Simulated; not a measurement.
# BaSb3F: from a guess to a relaxed structure

Aim: relax a trial structure of BaSb3F and see where it ends.

Method: DFT PBE, scalar-relativistic, plane waves, PAW.

### Step 1. The system as given

Symmetry: Pm-3m, No. 221, cubic system. Conventional cell: a = 4.421 Å, b = 4.421 Å, c = 4.421 Å, α = 90.00°, β = 90.00°, γ = 90.00°. Ba (site symmetry m-3m) is surrounded by 6 Sb at 2.21 Å. Around Sb (site symmetry 4/mmm) lie 2 Ba at 2.21 Å and 8 Sb at 3.13 Å and 4 F at 3.13 Å. F (site symmetry m-3m) is surrounded by 12 Sb at 3.13 Å.

As a file:

```cif
data_structure
_symmetry_space_group_name_H-M 'P 1'
_symmetry_Int_Tables_number 1
_cell_length_a 4.4214
_cell_length_b 4.4214
_cell_length_c 4.4214
_cell_angle_alpha 90.000
_cell_angle_beta 90.000
_cell_angle_gamma 90.000
_cell_volume 86.44
loop_
_atom_site_label
_atom_site_type_symbol
_atom_site_fract_x
_atom_site_fract_y
_atom_site_fract_z
_atom_site_occupancy
Ba1 Ba 0.00000 0.00000 0.00000 1
Sb1 Sb 0.50000 0.00000 0.00000 1
Sb2 Sb 0.00000 0.50000 0.00000 1
Sb3 Sb 0.00000 0.00000 0.50000 1
F1 F 0.50000 0.50000 0.50000 1
```

Recipe of the guess: random cell by space group and Wyckoff sites (Pm-3m, No. 221). Lengths come from tabulated atomic sizes and are only a guess.

### Step 2. The guess as it stands, on a coarse mesh

The input, input.yaml:

```yaml
crystal:
  lattice:
    - [4.42144324, 0.0, 0.0]
    - [0.0, 4.42144324, 0.0]
    - [0.0, 0.0, 4.42144324]
  atoms:
    - { symbol: Ba, position: [0.0, 0.0, 0.0] }
    - { symbol: Sb, position: [0.5, 0.0, 0.0] }
    - { symbol: Sb, position: [0.0, 0.5, 0.0] }
    - { symbol: Sb, position: [0.0, 0.0, 0.5] }
    - { symbol: F, position: [0.5, 0.5, 0.5] }
basis:
  ecutwfc: 420
kpoints:
  mp_grid: { grid: [4, 4, 4] }
hamiltonian:
  xc: pbe
scf:
  occupations: { method: gaussian, width: 0.1 }
  lower_state_search: "off"
output:
  forces: true
  stress: true
  eigenvalues: true
```

Started as:

```sh
dft run input.yaml --threads 1 --pin off --max-ram 2560MiB --backend cpu --events-out ev --progress --plain --runs-dir out
```

Output, cut to the lines that bear on the results:

```text
Warning: RAYON_NUM_THREADS=1 ignored (pool sized by the plan → 1); use --threads N
[...]
Pseudopotentials: kind: paw
Pseudopotential: Ba, paw, valence charge 10, recommended cutoff 420 eV (normal), Ba.paw
Pseudopotential: Sb, paw, valence charge 15, recommended cutoff 420 eV (normal), Sb.paw
Pseudopotential: F, paw, valence charge 7, recommended cutoff 420 eV (normal), F.paw
Functional definition: PBE
[...]
Crystal: 5 atoms, lattice volume = 86.436 Å³
Basis set: ecut = 420 eV, 1743 PW (Γ), exchange–correlation on 60×60×60 points (8 copies of the dense FFT grid, shifted against one another)
Bands: 38, of which v1, the nominal top of the filled ones, is band 31 counted from 1 (30 counted from 0)
Symmetry: 48 space group operations
[...]
SCF converged after 8 iterations
Free energy (F): -26179.264641 eV
[...]
E sigma→0 (E₀):  -26179.263986 eV
Entropy (-TS):   -0.001309 eV (-0.262 meV/atom)
Fermi energy:    15.955797 eV
[...]
--- Forces (eV/Å), atoms counted from 1 ---
  atom   1  Ba    -0.00000000    -0.00000000     0.00000000
  atom   2  Sb    -0.00000000    -0.00000000    -0.00000000
  atom   3  Sb     0.00000000     0.00000000    -0.00000000
  atom   4  Sb     0.00000000    -0.00000000    -0.00000000
  atom   5  F      0.00000000    -0.00000000     0.00000000
[...]
--- Stress (GPa, compression-positive) ---
      144.948845      -0.000000       0.000000
        0.000000     144.948845       0.000000
        0.000000       0.000000     144.948845
  P = ⅓ Tr σ = 144.9488 GPa (1449.488 kbar)
--- Band table (eV; the first three rows and the last of 10) ---
[...]
```

Run time: 2.8 s. Hardware: 1 thread of Intel Xeon Platinum 8175M at 2.50GHz (Skylake/Cascade Lake), shared host; peak memory 0.39 GiB.

Read-out: pressure 144.9 GPa, largest force 0.00 eV/Å, gap on this mesh none (metal). A guess like this is first relaxed loosely on the coarse mesh.

(Part 1 of 3 ends here.)
